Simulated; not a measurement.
# Mg2GaOsC6N6: from a guess to a relaxed structure, part 3 of 4

Aim: relax a trial structure of Mg2GaOsC6N6 and see where it ends.

DFT PBE, scalar-relativistic, plane waves, PAW.

**4. Full relaxation**

The end of the coarse run is made exact in the group found at a tolerance of 0.06 Å and reduced to its primitive cell.

Contents of input.yaml:

```yaml
crystal:
  lattice:
    - [0.0, 5.3093087068, 5.3093087068]
    - [5.3093087068, 0.0, 5.3093087068]
    - [5.3093087068, 5.3093087068, 0.0]
  atoms:
    - { symbol: Mg, position: [0.25, 0.25, 0.25], spin: 0.35 }
    - { symbol: Mg, position: [0.75, 0.75, 0.75], spin: 0.35 }
    - { symbol: Ga, position: [0.0, 0.0, 0.0] }
    - { symbol: Os, position: [0.5, 0.5, 0.5] }
    - { symbol: C, position: [0.7982976713, 0.2017023287, 0.2017023287] }
    - { symbol: C, position: [0.2017023287, 0.7982976713, 0.2017023287] }
    - { symbol: C, position: [0.2017023287, 0.2017023287, 0.7982976713] }
    - { symbol: C, position: [0.2017023287, 0.7982976713, 0.7982976713] }
    - { symbol: C, position: [0.7982976713, 0.2017023287, 0.7982976713] }
    - { symbol: C, position: [0.7982976713, 0.7982976713, 0.2017023287] }
    - { symbol: "N", position: [0.6878673017, 0.3121326983, 0.3121326983] }
    - { symbol: "N", position: [0.3121326983, 0.6878673017, 0.3121326983] }
    - { symbol: "N", position: [0.3121326983, 0.3121326983, 0.6878673017] }
    - { symbol: "N", position: [0.3121326983, 0.6878673017, 0.6878673017] }
    - { symbol: "N", position: [0.6878673017, 0.3121326983, 0.6878673017] }
    - { symbol: "N", position: [0.6878673017, 0.6878673017, 0.3121326983] }
basis:
  ecutwfc: 420
kpoints:
  mp_grid: { grid: [6, 6, 6] }
hamiltonian:
  xc: pbe
scf:
  occupations: { method: gaussian, width: 0.1 }
output:
  forces: true
  stress: true
  eigenvalues: true
  populations: true
magnetization:
  spin_polarized: true
relax:
  adjacent_minimum: "off"
  f_tol: 0.01
  max_steps: 80
  cell: { stress_tol: 0.05 }
```

Launch:

```bash
$ dft run input.yaml --threads 1 --pin off --max-ram 2560MiB --backend cpu --events-out ev --progress --plain --runs-dir out
```

Standard output:

```text
Warning: RAYON_NUM_THREADS=1 ignored (pool sized by the plan → 1); use --threads N
Engine: dft, x86_64-unknown-linux-gnu
Pseudopotentials: kind: paw
Pseudopotential: Mg, paw, valence charge 10, recommended cutoff 420 eV (normal), Mg.paw
Pseudopotential: Ga, paw, valence charge 13, recommended cutoff 420 eV (normal), Ga.paw
Pseudopotential: Os, paw, valence charge 16, recommended cutoff 420 eV (normal), Os.paw
Pseudopotential: C, paw, valence charge 4, recommended cutoff 420 eV (normal), C.paw
Pseudopotential: N, paw, valence charge 5, recommended cutoff 420 eV (normal), N.paw
Functional definition: PBE
  parameter kappa = 0.804
  parameter beta = 0.06672455060314922
  exchange = pbe_x(kappa = kappa, mu = beta*pi^2/3)
  correlation = pbe_c(beta = beta)
Crystal: 16 atoms, lattice volume = 299.326 Å³
Basis set: ecut = 420 eV, 5817 PW (Γ), exchange–correlation on 108×108×108 points (8 copies of the dense FFT grid, shifted against one another)
Bands: 68, of which v1, the nominal top of the filled ones, is band 52 counted from 1 (51 counted from 0)
Symmetry: 48 space group operations
Space group: Fm-3m (ITA 225), of the structure as read, at distance tolerance 6.7e-5 Å
Magnetic group: BNS 225.116 (UNI 1618), of the structure as read, at distance tolerance 6.7e-5 Å
k-points: 16 of 216
Non-local potential: Mg, projectors of the file, l = 0: 3, l = 1: 2, l = 2: 1
Non-local potential: Ga, projectors of the file, l = 0: 2, l = 1: 2, l = 2: 3, l = 3: 1
Non-local potential: Os, projectors of the file, l = 0: 3, l = 1: 2, l = 2: 2, l = 3: 1
Non-local potential: C, projectors of the file, l = 0: 2, l = 1: 2, l = 2: 1
Non-local potential: N, projectors of the file, l = 0: 2, l = 1: 2, l = 2: 1
PAW form: soft (Blöchl's): semilocal exchange-correlation on the pseudo side does not see the compensation charge
PAW one-centre angular grid: Mg, 110 points (default); XC on 64 Gauss nodes
PAW one-centre angular grid: Ga, 590 points (default); XC on 64 Gauss nodes
PAW one-centre angular grid: Os, 590 points (default); XC on 64 Gauss nodes
PAW one-centre angular grid: C, 110 points (default); XC on 64 Gauss nodes
PAW one-centre angular grid: N, 110 points (default); XC on 64 Gauss nodes
Starting moments: Σ|m| = 0.7 μB on 2 of 16 sites
Initial wavefunctions: pseudopotential atomic-orbital guess
Functional: x = pbe(κ = 0.804, μ = 0.2195149727645171), c = pbe(β = 0.06672455060314922)
SCF iter   1: F=—  HF=-22828.682220 eV  |F-HF|=—  |Δ(HF+E_count)|=         —  Δρ=6.12e-2 (↑5.50e-2 ↓6.12e-2)  dr2=7.56e1  dr2_m=5.21e-1  M=0.075 μB ∫|m|=0.082 μB  β_m=0.30  ethr=3.10e-3  ⟨swp⟩=6.4  Hψ=9283  notcnv=0
preconditioner: auto → Kerker (q_TF=auto, 2.284 Å⁻¹)  [metal: Δε(μ)=0.059 eV  Ē_g=8.859 eV  σ=0.100 eV  W_gap=0.30  n_scr=58 (ndim 8)  ℏωp=16.2 eV  f_vac=0.042  D(μ)=7.96/eV (n_scr^D=58)]
spin=Collinear: Kerker preconditioning applied to the charge; magnetization (m = ρ↑ − ρ↓) channel mixes plain (no charge-response kernel on spin).
SCF iter   2: F=—  HF=-22820.683340 eV  |F-HF|=—  |Δ(HF+E_count)|=    8.00e0  Δρ=3.57e-2 (↑3.10e-2 ↓3.57e-2)  dr2=1.41e1  dr2_m=2.46e-1  M=0.363 μB ∫|m|=0.363 μB  β_m=0.30  ethr=3.10e-3  ⟨swp⟩=3.0  Hψ=4329  notcnv=0  defer=322
SCF iter   3: F=—  HF=-22818.062745 eV  |F-HF|=—  |Δ(HF+E_count)|=    2.62e0  Δρ=2.08e-2 (↑1.78e-2 ↓2.08e-2)  dr2=4.33e0  dr2_m=1.20e-1  M=0.462 μB ∫|m|=0.462 μB  β_m=0.30  ethr=3.10e-3  ⟨swp⟩=2.4  Hψ=3656  notcnv=0  defer=326
SCF iter   4: F=—  HF=-22816.673393 eV  |F-HF|=—  |Δ(HF+E_count)|=    1.39e0  Δρ=7.61e-3 (↑7.41e-3 ↓7.61e-3)  dr2=8.02e-1  dr2_m=6.28e-2  M=0.545 μB ∫|m|=0.545 μB  β_m=1.00  ethr=3.10e-3  ⟨swp⟩=3.0  Hψ=3411  notcnv=0  defer=326
SCF iter   5: F=—  HF=-22816.511504 eV  |F-HF|=—  |Δ(HF+E_count)|=   1.62e-1  Δρ=4.01e-3 (↑4.01e-3 ↓3.99e-3)  dr2=3.51e-1  dr2_m=2.93e-3  M=0.866 μB ∫|m|=0.867 μB  β_m=1.00  ethr=7.79e-4  ⟨swp⟩=2.5  Hψ=2751  notcnv=0  defer=318
SCF iter   6: F=—  HF=-22816.489714 eV  |F-HF|=—  |Δ(HF+E_count)|=   2.18e-2  Δρ=2.25e-3 (↑2.23e-3 ↓2.25e-3)  dr2=8.15e-2  dr2_m=6.64e-4  M=0.995 μB ∫|m|=1.000 μB  β_m=1.00  ethr=3.40e-4  ⟨swp⟩=2.5  Hψ=3002  notcnv=0  defer=318
SCF iter   7: F=—  HF=-22816.497120 eV  |F-HF|=—  |Δ(HF+E_count)|=   7.41e-3  Δρ=1.22e-3 (↑1.21e-3 ↓1.22e-3)  dr2=1.96e-2  dr2_m=2.65e-5  M=1.000 μB ∫|m|=1.008 μB  β_m=0.30  ethr=7.92e-5  ⟨swp⟩=2.0  Hψ=2707  notcnv=0  defer=318
Mixer restart at iter 7: flushing history
spin-set hold released at iteration 7 (site moments contracting): the magnetisation degrees of freedom join the quasi-Newton model from the next iteration; the mixer history was flushed
SCF iter   8: F=—  HF=-22816.501149 eV  |F-HF|=—  |Δ(HF+E_count)|=   4.03e-3  Δρ=9.03e-4 (↑9.00e-4 ↓9.03e-4)  dr2=1.35e-2  dr2_m=1.32e-5  M=1.000 μB ∫|m|=1.008 μB  β_m=0.65  ethr=1.90e-5  ⟨swp⟩=1.1  Hψ=2460  notcnv=0  defer=313
SCF iter   9: F=—  HF=-22816.509002 eV  |F-HF|=—  |Δ(HF+E_count)|=   7.85e-3  Δρ=3.88e-4 (↑3.88e-4 ↓3.74e-4)  dr2=3.42e-3  dr2_m=1.45e-6  M=1.000 μB ∫|m|=1.008 μB  β_m=0.71  ethr=1.31e-5  ⟨swp⟩=2.0  Hψ=2596  notcnv=0  defer=313
SCF iter  10: F=—  HF=-22816.510302 eV  |F-HF|=—  |Δ(HF+E_count)|=   1.30e-3  Δρ=1.99e-4 (↑1.99e-4 ↓1.98e-4)  dr2=1.47e-3  dr2_m=4.60e-7  M=1.000 μB ∫|m|=1.008 μB  β_m=0.85  ethr=3.32e-6  ⟨swp⟩=2.0  Hψ=2826  notcnv=0  defer=313
SCF iter  11: F=—  HF=-22816.510971 eV  |F-HF|=—  |Δ(HF+E_count)|=   6.68e-4  Δρ=8.66e-5 (↑8.20e-5 ↓8.66e-5)  dr2=1.84e-4  dr2_m=1.23e-7  M=1.000 μB ∫|m|=1.008 μB  β_m=0.78  ethr=1.43e-6  ⟨swp⟩=2.0  Hψ=2771  notcnv=0  defer=313
SCF iter  12: F=—  HF=-22816.510967 eV  |F-HF|=—  |Δ(HF+E_count)|=   3.52e-6  Δρ=4.03e-5 (↑4.03e-5 ↓4.02e-5)  dr2=2.62e-5  dr2_m=6.31e-8  M=1.000 μB ∫|m|=1.008 μB  β_m=0.88  ethr=1.78e-7  ⟨swp⟩=2.0  Hψ=2945  notcnv=0  defer=313
SCF iter  13: F=—  HF=-22816.510922 eV  |F-HF|=—  |Δ(HF+E_count)|=   4.45e-5  Δρ=1.31e-5 (↑1.25e-5 ↓1.31e-5)  dr2=3.32e-6  dr2_m=5.90e-9  M=1.000 μB ∫|m|=1.008 μB  β_m=0.80  ethr=2.55e-8  ⟨swp⟩=2.0  Hψ=3472  notcnv=0  defer=313
SCF iter  14: F=—  HF=-22816.510922 eV  |F-HF|=—  |Δ(HF+E_count)|=   4.62e-7  Δρ=5.90e-6 (↑5.79e-6 ↓5.90e-6)  dr2=3.69e-7  dr2_m=1.23e-9  M=1.000 μB ∫|m|=1.008 μB  β_m=0.78  ethr=3.23e-9  ⟨swp⟩=2.0  Hψ=3329  notcnv=0  defer=313
SCF iter  15: F=—  HF=-22816.510922 eV  |F-HF|=—  |Δ(HF+E_count)|=   1.25e-7  Δρ=2.56e-6 (↑2.47e-6 ↓2.56e-6)  dr2=1.41e-7  dr2_m=2.10e-10  M=1.000 μB ∫|m|=1.008 μB  β_m=0.76  ethr=9.71e-11  ⟨swp⟩=11.7  Hψ=11389  notcnv=0
SCF iter  16: F=-22816.510922 eV  HF=-22816.510922 eV  |F-HF|=8.27e-9  |Δ(HF+E_count)|=   4.77e-8  Δρ=1.09e-6 (↑1.03e-6 ↓1.09e-6)  dr2=3.52e-8  dr2_m=3.68e-11  M=1.000 μB ∫|m|=1.008 μB  ethr=9.71e-11  ⟨swp⟩=4.2  Hψ=6120  notcnv=0
SCF 1 converged in 16 iterations: F = -22816.510922 eV  dr2 = 3.52e-8
relax step   1: F+E_penalty+E_count = -22816.51092218 eV  Δ(F+E_penalty+E_count) = +0.000e0 eV  max|allowed force component| = 2.704e-2 eV/Å  Δτ_max = 0.0000 Å  P = +0.092 GPa  Ω = 299.326 Å³  (16 SCF iters, dr2 threshold 1.00e-7 eV, accepted)
[... 16 lines left out ...]
relax step   2: F+E_penalty+E_count = -22816.51034608 eV  Δ(F+E_penalty+E_count) = +5.761e-4 eV  max|allowed force component| = 6.352e-3 eV/Å  Δτ_max = 0.0006 Å  P = +0.016 GPa  Ω = 299.736 Å³  energy of the carried Pulay correction = -7.735e-4 eV  (7 SCF iters, dr2 threshold 4.57e-8 eV, accepted)
[... 12 lines left out ...]
relax step   3: F+E_penalty+E_count = -22816.51162072 eV  Δ(F+E_penalty+E_count) = -1.275e-3 eV  max|allowed force component| = 6.383e-3 eV/Å  Δτ_max = 0.0000 Å  P = +0.020 GPa  Ω = 299.736 Å³  stress off target by 2.04e-2 GPa  SCF on the basis re-selected at this cell (its energy is not comparable with the rows above)  (7 SCF iters)
basis re-selected at this cell: Δ(F+E_penalty+E_count) = -1.275e-3 eV, ΔP = +0.004 GPa vs the last step (what re-selecting the basis moved, of the pressure what is left beyond the Pulay correction that the steps carried, after the strain that the cell walked since its last selection, with what the two solves' SCF thresholds leave and, on support functions, any second-order correction that the steps lacked; it is no measure of the basis error at this ecutwfc). This SCF's stress stands 2.04e-2 GPa from its target on what of the cell is left free (relax.cell.stress_tol is 5.00e-2 GPa) and its largest allowed force component is 6.38e-3 eV/Å (relax.f_tol is 1.00e-2 eV/Å): within both
SCF converged after 7 iterations
Magnetization: 0.9997 μB (51.9998 up, 51.0002 down)
Absolute magnetization: 1.0077 μB (∫|ρ↑−ρ↓|, with the PAW one-centre terms)
Spin contamination: 0.0014 ħ² per cell (⟨S²⟩ above its minimum at these occupations)
Per-site moments (μB) at R_I (Å): [(0.3180281950850845, 1.5636911350482858), (0.31802819508508406, 1.5636911350482858), (-0.0008931712219244415, 0.8841437672380933), (0.03027494844276785, 0.8232704010090068), (0.0027558373880889548, 0.48367657704799255), (0.0027558373880890163, 0.48367657704799255), (0.0027558373880889678, 0.4836765770479928), (0.002755837388088986, 0.4836765770479922), (0.0027558373880889825, 0.4836765770479922), (0.0027558373880889942, 0.48367657704799255), (0.0036251876459448998, 0.48367657704799255), (0.0036251876459449514, 0.48367657704799255), (0.0036251876459449, 0.4836765770479928), (0.0036251876459449054, 0.4836765770479922), (0.0036251876459449522, 0.4836765770479922), (0.0036251876459449063, 0.48367657704799255)]
Free energy (F): -22816.511621 eV
Harris-Foulkes:  -22816.511621 eV  (|F-HF|=9.46e-11)
Internal energy: -22816.491931 eV  (E = F + TS)
E sigma→0 (E₀):  -22816.501776 eV
Entropy (-TS):   -0.019689 eV (-1.231 meV/atom)
Fermi energy:    3.537172 eV
--- Per-component energies (eV) ---
  E_band       = -1594.268601
  E_kinetic    = 2109.213959
  E_local      = -12228.240158  (includes V_loc(G=0)·N_el)
  E_nonlocal   = 1077.560634
  E_hartree    = 4748.508258
  E_xc         = -1015.228321
  E_vxc        = -1194.848669  (∫ρ·V_xc dr)
  E_paw        = -12957.872266  (= ΣΔE_a)
  E_vpaw       = -854.972075  (= ΣTr[D̂ρ^β])
  E_aug_tail   = 0.000432  (compensation charges beyond the density's cutoff)
  E_ewald      = -4550.434469
  E_smearing   = -0.019689  (= −TS)
  E_closure    = 0.000000  (closes the sum)
  Σ components = -22816.511621   (vs F -22816.511621, Δ=0.00e0)
--- Forces (eV/Å), atoms counted from 1 ---
  atom   1  Mg     0.00000000     0.00000000    -0.00000000
  atom   2  Mg    -0.00000000    -0.00000000     0.00000000
  atom   3  Ga     0.00000000    -0.00000000    -0.00000000
  atom   4  Os     0.00000000     0.00000000    -0.00000000
  atom   5  C      0.00638265    -0.00000000     0.00000000
  atom   6  C      0.00000000     0.00638265     0.00000000
  atom   7  C      0.00000000    -0.00000000     0.00638265
  atom   8  C     -0.00638265     0.00000000    -0.00000000
  atom   9  C     -0.00000000    -0.00638265    -0.00000000
  atom  10  C     -0.00000000    -0.00000000    -0.00638265
  atom  11  N     -0.00516518    -0.00000000     0.00000000
  atom  12  N      0.00000000    -0.00516518     0.00000000
  atom  13  N      0.00000000    -0.00000000    -0.00516518
  atom  14  N      0.00516518     0.00000000    -0.00000000
  atom  15  N     -0.00000000     0.00516518     0.00000000
  atom  16  N     -0.00000000    -0.00000000     0.00516518
  max |Σ_I F_I| component: 5.49e-17 eV/Å
--- Stress (GPa, compression-positive) ---
        0.020442      -0.000000       0.000000
        0.000000       0.020442      -0.000000
        0.000000      -0.000000       0.020442
  P = ⅓ Tr σ = 0.0204 GPa (0.204 kbar)
--- Band table (eV; the first three rows and the last of 32) ---
  k-point 0 ↑: bands = ["-82.9431", "-73.0813", "-73.0813", "-42.4466", "-42.4466", "-42.4466", "-39.8475", "-39.8475", "-39.8475", "-39.8475", "-39.8475", "-39.8475", "-15.5675", "-15.2371", "-15.2371", "-15.2166", "-15.2166", "-15.2166", "-11.6112", "-11.6112", "-11.4487", "-11.4487", "-11.4487", "-7.4722", "-5.9855", "-5.9855", "-5.4948", "-4.7399", "-4.7399", "-4.7399", "-2.8533", "-2.8533", "-2.8533", "-2.0306", "-2.0306", "-2.0306", "-1.3363", "-1.3363", "-1.3363", "-1.2412", "-1.2412", "-1.2412", "-0.7022", "-0.7022", "-0.7022", "-0.0560", "-0.0560", "1.8733", "1.8733", "1.8733", "2.1571", "2.9033", "6.3329", "6.3329", "6.3329", "6.5111", "6.5111", "6.5111", "7.3128", "7.3128", "7.3128", "7.4860", "7.4860", "7.4860", "7.6193", "7.9391", "7.9391", "7.9710"]
[... 3 lines left out ...]
--- Relaxed structure (2 steps of the walk, 2 accepted, 1 SCFs on fresh bases) ---
  F+E_penalty+E_count = -22816.51162072 eV   max|allowed force component| = 6.383e-3 eV/Å   (the final SCF, on the basis selected at the relaxed cell)
  cell:  # Å, volume = 299.7362 Å³
    - [-3.781721430664695e-36, 5.311735140109316, 5.311735140109316]
    - [5.311735140109316, 3.085088535542252e-36, 5.311735140109316]
    - [5.311735140109316, 5.311735140109316, -1.3435062977361418e-35]
  atoms:
    - { symbol: Mg, position: [0.25, 0.25, 0.25] }
    - { symbol: Mg, position: [0.75, 0.75, 0.75] }
    - { symbol: Ga, position: [-1.884534737380504e-21, 6.381493290600573e-22, 6.182071625269285e-22] }
    - { symbol: Os, position: [0.5, 0.5, 0.5] }
    - { symbol: C, position: [0.7982411798469309, 0.20175882015306906, 0.20175882015306906] }
    - { symbol: C, position: [0.20175882015306906, 0.7982411798469309, 0.20175882015306906] }
    - { symbol: C, position: [0.20175882015306904, 0.20175882015306904, 0.7982411798469309] }
    - { symbol: C, position: [0.201758820153069, 0.7982411798469309, 0.7982411798469309] }
    - { symbol: C, position: [0.7982411798469309, 0.201758820153069, 0.7982411798469309] }
    - { symbol: C, position: [0.7982411798469309, 0.7982411798469309, 0.201758820153069] }
    - { symbol: N, position: [0.6878677099012916, 0.31213229009870835, 0.31213229009870835] }
    - { symbol: N, position: [0.31213229009870835, 0.6878677099012916, 0.31213229009870835] }
    - { symbol: N, position: [0.31213229009870835, 0.31213229009870835, 0.6878677099012916] }
    - { symbol: N, position: [0.31213229009870835, 0.6878677099012916, 0.6878677099012918] }
    - { symbol: N, position: [0.6878677099012916, 0.31213229009870835, 0.6878677099012918] }
    - { symbol: N, position: [0.6878677099012916, 0.6878677099012916, 0.31213229009870835] }
--- Löwdin populations: 16 sites ---
  site symbol       q [e]    m [muB]
     0     Mg      9.4959     0.4463
     1     Mg      9.4959     0.4463
     2     Ga     12.6581    -0.0008
     3     Os     15.0216     0.0550
     4      C      4.0844     0.0031
     5      C      4.0844     0.0031
     6      C      4.0844     0.0031
     7      C      4.0844     0.0031
     8      C      4.0844     0.0031
     9      C      4.0844     0.0031
    10      N      5.2021     0.0049
    11      N      5.2021     0.0049
    12      N      5.2021     0.0049
    13      N      5.2021     0.0049
    14      N      5.2021     0.0049
    15      N      5.2021     0.0049
  spilling = 0.005920 (of n_electrons = 103.000000)
```

Wall time 5 min (1 thread of Intel Xeon at 2.50GHz (Skylake/Cascade Lake), shared host); peak memory 1 GiB.

Relaxation path:

```csv
step,energy from step 1 (eV/cell),largest force component (eV/Å),pressure (GPa),volume (Å³)
1,0.0000,0.0270,0.09,299.33
2,0.0006,0.0064,0.02,299.74
3,-0.0007,0.0064,0.02,299.74
```

Step 1 is the start. Step 3 repeats the geometry before it on a plane-wave basis chosen anew for that cell, so its energy need not be comparable with the rows above.

|  | before | after | change |
| --- | --- | --- | --- |
| a (Å) | 7.508 | 7.512 | 0.0 % |
| b (Å) | 7.508 | 7.512 | 0.0 % |
| c (Å) | 7.508 | 7.512 | 0.0 % |
| volume (Å³/atom) | 18.71 | 18.73 | +0.1 % |
| shortest distance (Å) | 1.173 | 1.173 | 0.0 % |
| space group (0.01 Å) | Fm-3m | Fm-3m | same |

The run keeps the 48 symmetry operations of the start, so it could not have lowered the symmetry.

Site by site:

| atom | moment in the atom's sphere (μB) | Löwdin electrons |
| --- | --- | --- |
| Mg1 | 0.32 | 9.50 |
| Mg2 | 0.32 | 9.50 |
| Ga3 | 0.00 | 12.66 |
| Os4 | 0.03 | 15.02 |
| C5 | 0.00 | 4.08 |
| C6 | 0.00 | 4.08 |
| C7 | 0.00 | 4.08 |
| C8 | 0.00 | 4.08 |
| C9 | 0.00 | 4.08 |
| C10 | 0.00 | 4.08 |
| N11 | 0.00 | 5.20 |
| N12 | 0.00 | 5.20 |
| N13 | 0.00 | 5.20 |
| N14 | 0.00 | 5.20 |
| N15 | 0.00 | 5.20 |
| N16 | 0.00 | 5.20 |

The Löwdin counts miss 0.61 of the 103 electrons, which the atomic orbitals do not span, so they are no charges.

(Part 3 of 4 ends here.)
